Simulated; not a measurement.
# NaSi2Pd3: a trial structure relaxed, part 2 of 2

Where does NaSi2Pd3 go from the start given, ZrCo3B2 type (P6/mmm, No. 191)?

DFT PBE, scalar-relativistic, plane waves, PAW. Earlier steps stand in the parts before.

## (4) The relaxation

Input file input.yaml:

```yaml
crystal:
  lattice:
    - [5.6963035579, 0.0, 0.0]
    - [-2.848151779, 4.9331435888, 0.0]
    - [0.0, 0.0, 3.6881971575]
  atoms:
    - { symbol: Na, position: [0.0, 0.0, 0.0] }
    - { symbol: Si, position: [0.3333333333, 0.6666666667, 0.0] }
    - { symbol: Si, position: [0.6666666667, 0.3333333333, 0.0] }
    - { symbol: Pd, position: [0.5, 0.0, 0.5] }
    - { symbol: Pd, position: [0.5, 0.5, 0.5] }
    - { symbol: Pd, position: [0.0, 0.5, 0.5] }
basis:
  ecutwfc: 420
kpoints:
  mp_grid: { grid: [12, 12, 10] }
hamiltonian:
  xc: pbe
scf:
  occupations: { method: gaussian, width: 0.1 }
output:
  forces: true
  stress: true
  eigenvalues: true
relax:
  adjacent_minimum: "off"
  f_tol: 0.01
  max_steps: 80
  cell: { stress_tol: 0.05 }
```

Started as:

```bash
$ dft run input.yaml --threads 1 --pin off --max-ram 2560MiB --backend cpu --events-out ev --progress --plain --runs-dir out
```

What it wrote:

```text
Warning: RAYON_NUM_THREADS=1 ignored (pool sized by the plan → 1); use --threads N
Engine: dft, aarch64-unknown-linux-gnu
Pseudopotentials: kind: paw
Pseudopotential: Na, paw, valence charge 9, recommended cutoff 420 eV (normal), Na.paw
Pseudopotential: Si, paw, valence charge 4, recommended cutoff 420 eV (normal), Si.paw
Pseudopotential: Pd, paw, valence charge 18, recommended cutoff 420 eV (normal), Pd.paw
Functional definition: PBE
  parameter kappa = 0.804
  parameter beta = 0.06672455060314922
  exchange = pbe_x(kappa = kappa, mu = beta*pi^2/3)
  correlation = pbe_c(beta = beta)
Crystal: 6 atoms, lattice volume = 103.641 Å³
Basis set: ecut = 420 eV, 2029 PW (Γ), exchange–correlation on 80×80×50 points (8 copies of the dense FFT grid, shifted against one another)
Bands: 43, of which v1, the nominal top of the filled ones, is band 36 counted from 1 (35 counted from 0)
Symmetry: 24 space group operations
Space group: P6/mmm (ITA 191), of the structure as read, at distance tolerance 4.7e-5 Å
k-points: 114 of 1440
Non-local potential: Na, projectors of the file, l = 0: 3, l = 1: 2, l = 2: 1
Non-local potential: Si, projectors of the file, l = 0: 2, l = 1: 2, l = 2: 2
Non-local potential: Pd, projectors of the file, l = 0: 2, l = 1: 2, l = 2: 2, l = 3: 1
PAW form: soft (Blöchl's): semilocal exchange-correlation on the pseudo side does not see the compensation charge
PAW one-centre angular grid: Na, 110 points (default); XC on 64 Gauss nodes
PAW one-centre angular grid: Si, 110 points (default); XC on 64 Gauss nodes
PAW one-centre angular grid: Pd, 590 points (default); XC on 64 Gauss nodes
Initial density: superposition of atomic densities (neutral atoms: chi_scale 0, normalization atom), corrected by the library's trained network
Initial wavefunctions: pseudopotential atomic-orbital guess
Functional: x = pbe(κ = 0.804, μ = 0.2195149727645171), c = pbe(β = 0.06672455060314922)
SCF iter   1: F=—  HF=-23679.798137 eV  |F-HF|=—  |Δ(HF+E_count)|=         —  Δρ=4.16e-3  dr2=1.50e-2  ethr=1.77e-3  ⟨swp⟩=6.1  Hψ=19231  notcnv=0  defer=5
preconditioner: auto → LDOS  [metal: Δε(μ)=0.023 eV  Ē_g=10.262 eV  σ=0.100 eV  W_gap=0.13  n_scr=32 (ndim 8)  ℏωp=24.5 eV  f_vac=0.025  D(μ)=2.52/eV (n_scr^D=8)  β→1.0]
SCF iter   2: F=—  HF=-23679.799469 eV  |F-HF|=—  |Δ(HF+E_count)|=   1.33e-3  Δρ=3.28e-3  dr2=1.02e-2  ethr=2.11e-5  ⟨swp⟩=2.1  Hψ=9258  notcnv=0  defer=6
SCF iter   3: F=—  HF=-23679.797169 eV  |F-HF|=—  |Δ(HF+E_count)|=   2.30e-3  Δρ=4.05e-4  dr2=1.39e-4  ethr=1.44e-5  ⟨swp⟩=2.0  Hψ=6653  notcnv=0  defer=6
SCF iter   4: F=—  HF=-23679.797177 eV  |F-HF|=—  |Δ(HF+E_count)|=   7.82e-6  Δρ=5.02e-5  dr2=1.70e-6  ethr=1.96e-7  ⟨swp⟩=2.2  Hψ=7159  notcnv=0  defer=6
SCF iter   5: F=—  HF=-23679.797277 eV  |F-HF|=—  |Δ(HF+E_count)|=   9.99e-5  Δρ=1.31e-5  dr2=9.11e-8  ethr=2.40e-9  ⟨swp⟩=2.0  Hψ=8364  notcnv=0  defer=6
SCF iter   6: F=-23679.797277 eV  HF=-23679.797277 eV  |F-HF|=3.20e-9  |Δ(HF+E_count)|=   4.77e-9  Δρ=3.07e-6  dr2=4.92e-9  ethr=1.28e-10  ⟨swp⟩=6.6  Hψ=20504  notcnv=0
SCF 1 converged in 6 iterations: F = -23679.797277 eV  dr2 = 4.92e-9
relax step   1: F+E_penalty+E_count = -23679.79727700 eV  Δ(F+E_penalty+E_count) = +0.000e0 eV  max|allowed force component| = 1.264e-16 eV/Å  Δτ_max = 0.0000 Å  P = -0.211 GPa  Ω = 103.641 Å³  (6 SCF iters, dr2 threshold 1.00e-7 eV, accepted)
Crystal: 6 atoms, lattice volume = 103.540 Å³
Initial density: handed on by an earlier stage of this run
Initial wavefunctions: those handed on with the density
iter 1 solved again at ethr=1.37e-7 eV; its pass at ethr=3.10e-3 eV (dr2=9.72e-5 eV) is discarded
SCF iter   1: F=—  HF=-23679.797604 eV  |F-HF|=—  |Δ(HF+E_count)|=         —  Δρ=2.74e-4  dr2=8.21e-5  ethr=1.37e-7  ⟨swp⟩=2.7  Hψ=21067  notcnv=0
preconditioner: auto → LDOS  [metal: Δε(μ)=0.026 eV  Ē_g=10.248 eV  σ=0.100 eV  W_gap=0.14  n_scr=32 (ndim 8)  ℏωp=24.5 eV  f_vac=0.025  D(μ)=2.54/eV (n_scr^D=8)  β→1.0]
SCF iter   2: F=—  HF=-23679.797680 eV  |F-HF|=—  |Δ(HF+E_count)|=   7.59e-5  Δρ=1.43e-4  dr2=1.73e-5  ethr=1.16e-7  ⟨swp⟩=2.0  Hψ=7088  notcnv=0
SCF iter   3: F=—  HF=-23679.797677 eV  |F-HF|=—  |Δ(HF+E_count)|=   3.19e-6  Δρ=5.29e-5  dr2=2.67e-6  ethr=2.43e-8  ⟨swp⟩=2.5  Hψ=8643  notcnv=0
SCF iter   4: F=-23679.797676 eV  HF=-23679.797676 eV  |F-HF|=5.22e-8  |Δ(HF+E_count)|=   6.24e-7  Δρ=8.04e-6  dr2=6.24e-8  ethr=7.53e-10  ⟨swp⟩=5.2  Hψ=18542  notcnv=0
SCF 2 converged in 4 iterations: F = -23679.797676 eV  dr2 = 6.24e-8
relax step   2: F+E_penalty+E_count = -23679.79767584 eV  Δ(F+E_penalty+E_count) = -3.988e-4 eV  max|allowed force component| = 9.252e-17 eV/Å  Δτ_max = 0.0000 Å  P = -0.034 GPa  Ω = 103.540 Å³  energy of the carried Pulay correction = +3.004e-5 eV  (4 SCF iters, dr2 threshold 5.34e-7 eV, accepted)
Crystal: 6 atoms, lattice volume = 103.619 Å³
Basis set: ecut = 420 eV, 2041 PW (Γ), exchange–correlation on 80×80×50 points (8 copies of the dense FFT grid, shifted against one another)
iter 1 solved again at ethr=6.48e-7 eV; its pass at ethr=3.10e-3 eV (dr2=4.60e-4 eV) is discarded
SCF iter   1: F=—  HF=-23679.797931 eV  |F-HF|=—  |Δ(HF+E_count)|=         —  Δρ=5.92e-4  dr2=1.76e-4  ethr=6.48e-7  ⟨swp⟩=2.8  Hψ=21279  notcnv=0
preconditioner: auto → LDOS  [metal: Δε(μ)=0.024 eV  Ē_g=10.253 eV  σ=0.100 eV  W_gap=0.13  n_scr=32 (ndim 8)  ℏωp=24.5 eV  f_vac=0.025  D(μ)=2.28/eV (n_scr^D=8)  β→1.0]
SCF iter   2: F=—  HF=-23679.797900 eV  |F-HF|=—  |Δ(HF+E_count)|=   3.16e-5  Δρ=1.59e-4  dr2=1.54e-5  ethr=2.47e-7  ⟨swp⟩=2.2  Hψ=8378  notcnv=0
SCF iter   3: F=—  HF=-23679.797974 eV  |F-HF|=—  |Δ(HF+E_count)|=   7.41e-5  Δρ=6.35e-5  dr2=3.85e-6  ethr=2.16e-8  ⟨swp⟩=2.0  Hψ=8757  notcnv=0
SCF iter   4: F=-23679.797973 eV  HF=-23679.797973 eV  |F-HF|=3.92e-8  |Δ(HF+E_count)|=   8.71e-7  Δρ=1.08e-5  dr2=6.01e-8  ethr=1.35e-10  ⟨swp⟩=3.5  Hψ=20901  notcnv=0
SCF 3 converged in 4 iterations: F = -23679.797973 eV  dr2 = 6.01e-8
relax step   3: F+E_penalty+E_count = -23679.79797267 eV  Δ(F+E_penalty+E_count) = -2.968e-4 eV  max|allowed force component| = 1.634e-16 eV/Å  Δτ_max = 0.0000 Å  P = +0.056 GPa  Ω = 103.619 Å³  energy of the carried Pulay correction = +1.759e-5 eV  (4 SCF iters, dr2 threshold 9.62e-8 eV, accepted)
Crystal: 6 atoms, lattice volume = 103.678 Å³
iter 1 solved again at ethr=2.45e-8 eV; its pass at ethr=3.10e-3 eV (dr2=1.74e-5 eV) is discarded
SCF iter   1: F=—  HF=-23679.797893 eV  |F-HF|=—  |Δ(HF+E_count)|=         —  Δρ=1.11e-4  dr2=2.06e-5  ethr=2.45e-8  ⟨swp⟩=2.6  Hψ=20261  notcnv=0
preconditioner: auto → LDOS  [metal: Δε(μ)=0.024 eV  Ē_g=10.250 eV  σ=0.100 eV  W_gap=0.13  n_scr=32 (ndim 8)  ℏωp=24.5 eV  f_vac=0.025  D(μ)=2.28/eV (n_scr^D=8)  β→1.0]
SCF iter   2: F=—  HF=-23679.797978 eV  |F-HF|=—  |Δ(HF+E_count)|=   8.46e-5  Δρ=8.71e-5  dr2=7.40e-6  ethr=2.45e-8  ⟨swp⟩=2.0  Hψ=7173  notcnv=0
SCF iter   3: F=—  HF=-23679.797967 eV  |F-HF|=—  |Δ(HF+E_count)|=   1.11e-5  Δρ=2.00e-5  dr2=4.32e-7  ethr=1.04e-8  ⟨swp⟩=2.1  Hψ=7135  notcnv=0
SCF iter   4: F=-23679.797967 eV  HF=-23679.797967 eV  |F-HF|=4.75e-9  |Δ(HF+E_count)|=   9.23e-8  Δρ=2.58e-6  dr2=6.27e-9  ethr=1.55e-11  ⟨swp⟩=3.5  Hψ=19593  notcnv=0
SCF 4 converged in 4 iterations: F = -23679.797967 eV  dr2 = 6.27e-9
relax step   4: F+E_penalty+E_count = -23679.79796655 eV  Δ(F+E_penalty+E_count) = +6.122e-6 eV  max|allowed force component| = 1.820e-16 eV/Å  Δτ_max = 0.0000 Å  P = -0.003 GPa  Ω = 103.678 Å³  energy of the carried Pulay correction = +2.394e-6 eV  (4 SCF iters, dr2 threshold 1.10e-8 eV, accepted)
Initial wavefunctions: pseudopotential atomic-orbital guess (no wavefunctions were taken with the density)
iter 1 solved again at ethr=8.65e-8 eV; its pass at ethr=3.10e-3 eV (dr2=6.14e-5 eV) is discarded
SCF iter   1: F=—  HF=-23679.797729 eV  |F-HF|=—  |Δ(HF+E_count)|=         —  Δρ=1.16e-4  dr2=3.27e-7  ethr=8.65e-8  ⟨swp⟩=3.1  Hψ=31273  notcnv=0
SCF iter   2: F=—  HF=-23679.797964 eV  |F-HF|=—  |Δ(HF+E_count)|=   2.35e-4  Δρ=5.43e-6  dr2=2.32e-8  ethr=4.60e-10  ⟨swp⟩=2.0  Hψ=8612  notcnv=0
SCF iter   3: F=—  HF=-23679.797964 eV  |F-HF|=—  |Δ(HF+E_count)|=   1.71e-9  Δρ=3.90e-6  dr2=1.36e-8  ethr=3.27e-11  ⟨swp⟩=2.2  Hψ=8632  notcnv=0
SCF iter   4: F=—  HF=-23679.797964 eV  |F-HF|=—  |Δ(HF+E_count)|=   2.51e-9  Δρ=1.32e-6  dr2=1.34e-9  ethr=1.92e-11  ⟨swp⟩=2.4  Hψ=7022  notcnv=0
SCF iter   5: F=—  HF=-23679.797964 eV  |F-HF|=—  |Δ(HF+E_count)|=  2.58e-10  Δρ=3.26e-7  dr2=9.29e-11  ethr=1.88e-12  ⟨swp⟩=2.4  Hψ=8095  notcnv=0
SCF iter   6: F=-23679.797964 eV  HF=-23679.797964 eV  |F-HF|=0.00e0  |Δ(HF+E_count)|=  1.09e-11  Δρ=4.40e-8  dr2=1.34e-12  ethr=1.00e-12  ⟨swp⟩=4.4  Hψ=16015  notcnv=0
SCF 5 converged in 6 iterations: F = -23679.797964 eV  dr2 = 1.34e-12
relax step   5: F+E_penalty+E_count = -23679.79796404 eV  Δ(F+E_penalty+E_count) = +2.508e-6 eV  max|allowed force component| = 2.190e-16 eV/Å  Δτ_max = 0.0000 Å  P = -0.002 GPa  Ω = 103.678 Å³  stress off target by 3.03e-3 GPa  SCF on the basis re-selected at this cell (its energy is not comparable with the rows above)  (6 SCF iters)
basis re-selected at this cell: Δ(F+E_penalty+E_count) = +2.508e-6 eV, ΔP = +0.001 GPa vs the last step (what re-selecting the basis moved, of the pressure what is left beyond the Pulay correction that the steps carried, after the strain that the cell walked since its last selection, with what the two solves' SCF thresholds leave and, on support functions, any second-order correction that the steps lacked; it is no measure of the basis error at this ecutwfc). This SCF's stress stands 3.03e-3 GPa from its target on what of the cell is left free (relax.cell.stress_tol is 5.00e-2 GPa) and its largest allowed force component is 2.19e-16 eV/Å (relax.f_tol is 1.00e-2 eV/Å): within both
SCF converged after 6 iterations
Free energy (F): -23679.797964 eV
Harris-Foulkes:  -23679.797964 eV  (|F-HF|=0.00e0)
Internal energy: -23679.786561 eV  (E = F + TS)
E sigma→0 (E₀):  -23679.792263 eV
Entropy (-TS):   -0.011403 eV (-1.900 meV/atom)
Fermi energy:    12.104767 eV
--- Per-component energies (eV) ---
  E_band       = -961.689350
  E_kinetic    = 1747.232119
  E_local      = -9218.349204  (includes V_loc(G=0)·N_el)
  E_nonlocal   = 813.854494
  E_hartree    = 3755.656950
  E_xc         = -658.298856
  E_vxc        = -782.432108  (∫ρ·V_xc dr)
  E_paw        = -12539.014260  (= ΣΔE_a)
  E_vpaw       = -1033.308961  (= ΣTr[D̂ρ^β])
  E_aug_tail   = 0.000538  (compensation charges beyond the density's cutoff)
  E_ewald      = -7580.868342
  E_smearing   = -0.011403  (= −TS)
  E_closure    = 0.000000  (closes the sum)
  Σ components = -23679.797964   (vs F -23679.797964, Δ=0.00e0)
--- Forces (eV/Å), atoms counted from 1 ---
  atom   1  Na     0.00000000    -0.00000000     0.00000000
  atom   2  Si     0.00000000     0.00000000    -0.00000000
  atom   3  Si    -0.00000000    -0.00000000     0.00000000
  atom   4  Pd    -0.00000000     0.00000000     0.00000000
  atom   5  Pd     0.00000000     0.00000000     0.00000000
  atom   6  Pd     0.00000000    -0.00000000     0.00000000
  max |Σ_I F_I| component: 1.30e-16 eV/Å
--- Stress (GPa, compression-positive) ---
       -0.003026       0.000000      -0.000000
        0.000000      -0.003026       0.000000
       -0.000000       0.000000      -0.000652
  P = ⅓ Tr σ = -0.0022 GPa (-0.022 kbar)
--- Band table (eV; the first three rows and the last of 114) ---
  k-point 0: bands = ["-72.8023", "-72.7854", "-72.7854", "-39.8176", "-38.7751", "-38.6747", "-38.6525", "-38.6525", "-38.6058", "-38.6058", "-38.2991", "-38.2991", "-38.2381", "-11.7361", "-11.7360", "-11.7360", "1.3999", "5.1302", "6.0497", "6.4062", "6.4062", "6.5701", "7.7811", "7.7811", "8.0912", "8.3555", "8.3555", "9.5093", "9.5093", "9.8614", "9.9182", "9.9182", "10.8776", "10.8776", "11.0356", "11.8250", "12.9973", "12.9973", "15.6618", "18.1873", "18.3765", "18.3765", "18.9786"]
  k-point 1: bands = ["-72.8023", "-72.7854", "-72.7854", "-39.8175", "-38.7749", "-38.6756", "-38.6532", "-38.6532", "-38.6058", "-38.6058", "-38.2990", "-38.2990", "-38.2381", "-11.7384", "-11.7357", "-11.7357", "1.5203", "4.7350", "6.5259", "6.5359", "6.5359", "6.5571", "7.8055", "7.8055", "8.1190", "8.1792", "8.1792", "9.4636", "9.4636", "9.8386", "9.9211", "9.9211", "11.0364", "11.1958", "11.1958", "11.3786", "12.8817", "12.8817", "15.8593", "17.2890", "18.4668", "18.4668", "19.1629"]
  k-point 2: bands = ["-72.8022", "-72.7854", "-72.7854", "-39.8173", "-38.7745", "-38.6780", "-38.6551", "-38.6551", "-38.6057", "-38.6057", "-38.2988", "-38.2988", "-38.2380", "-11.7442", "-11.7352", "-11.7352", "1.8743", "4.1994", "6.3482", "6.9032", "6.9032", "7.4188", "7.8230", "7.8230", "7.8890", "7.8890", "8.1933", "9.3611", "9.3611", "9.7799", "9.9290", "9.9290", "10.4793", "11.0384", "11.9576", "11.9576", "12.5029", "12.5029", "15.9984", "16.1696", "18.0110", "18.0110", "18.5292"]
  k-point 113: bands = ["-72.7936", "-72.7936", "-72.7853", "-39.8168", "-38.6872", "-38.6872", "-38.6721", "-38.6721", "-38.6601", "-38.5971", "-38.3071", "-38.2709", "-38.2709", "-11.7591", "-11.7338", "-11.7338", "3.6121", "3.6121", "6.3106", "6.3106", "7.2559", "7.9277", "7.9277", "8.1272", "8.1300", "8.8234", "8.8234", "9.3684", "9.3684", "9.3941", "9.6074", "9.6074", "9.9020", "10.0278", "10.0278", "10.8876", "11.7426", "15.2766", "15.2766", "16.9346", "17.0380", "17.0592", "17.0592"]
--- Relaxed structure (4 steps of the walk, 4 accepted, 1 SCFs on fresh bases) ---
  F+E_penalty+E_count = -23679.79796404 eV   max|allowed force component| = 2.190e-16 eV/Å   (the final SCF, on the basis selected at the relaxed cell)
  cell:  # Å, volume = 103.6779 Å³
    - [5.712681033891476, 2.8950745330637592e-11, -4.0872197583582716e-34]
    - [-2.85634051697081, 4.947326899053095, 3.223488593061719e-34]
    - [-2.9614033308680528e-34, 8.821201411096326e-35, 3.6683913973843802]
  atoms:
    - { symbol: Na, position: [-4.013457898771165e-36, 3.8227275771286354e-35, 3.8689516654764607e-35] }
    - { symbol: Si, position: [0.3333333333333333, 0.6666666666666669, 1.0430290264124345e-34] }
    - { symbol: Si, position: [0.6666666666666667, 0.3333333333333334, -1.7406103749206674e-34] }
    - { symbol: Pd, position: [0.5, 4.0389677455803923e-28, 0.5] }
    - { symbol: Pd, position: [0.49999999999999994, 0.5, 0.5] }
    - { symbol: Pd, position: [2.146199845029072e-35, 0.5000000000000001, 0.5] }
```

It took 2.4 min on 1 thread of Arm Neoverse V1, shared host; peak memory 0.61 GiB.

Step by step:

```
step  E - E(step 1) (eV/cell)  largest force component (eV/Å)  pressure (GPa)  volume (Å³)
   1                   0.0000                          0.0000           -0.21       103.64
   2                  -0.0004                          0.0000           -0.03       103.54
   3                  -0.0007                          0.0000            0.06       103.62
   4                  -0.0007                          0.0000            0.00       103.68
   5                  -0.0007                          0.0000            0.00       103.68
```

Step 1 is the start. Step 5 repeats the geometry before it on a plane-wave basis chosen anew for that cell, so its energy need not be comparable with the rows above.

|  | before | after | change |
| --- | --- | --- | --- |
| a (Å) | 5.696 | 5.713 | +0.3 % |
| b (Å) | 5.696 | 5.713 | +0.3 % |
| c (Å) | 3.688 | 3.668 | -0.5 % |
| volume (Å³/atom) | 17.27 | 17.28 | 0.0 % |
| shortest distance (Å) | 2.471 | 2.467 | -0.2 % |
| space group (0.01 Å) | P6/mmm | P6/mmm | same |

The run keeps the 24 symmetry operations of the start, so it could not have lowered the symmetry.

## (5) Results

What follows sums up all 2 parts. Changes of volume or cell count from the first structure of part 1.

Formation energies count from the elements, computed with the same settings in runs not shown here.

```
                          quantity                                                                       value
                              cell  a = 5.713 Å, b = 5.713 Å, c = 3.668 Å, α = 90.00°, β = 90.00°, γ = 120.00°
                       space group                                                            P6/mmm (No. 191)
                            volume                                                               17.28 Å³/atom
                   gap on the mesh                                                                none (metal)
formation energy from the elements                                                              -0.534 eV/atom
```

**Reading.** The space group stayed P6/mmm, and from the first guess the volume went from 16.27 to 17.28 Å³/atom. With -0.53 eV/atom it lies under the elements, which doesn't yet make it stable against other compounds of them.
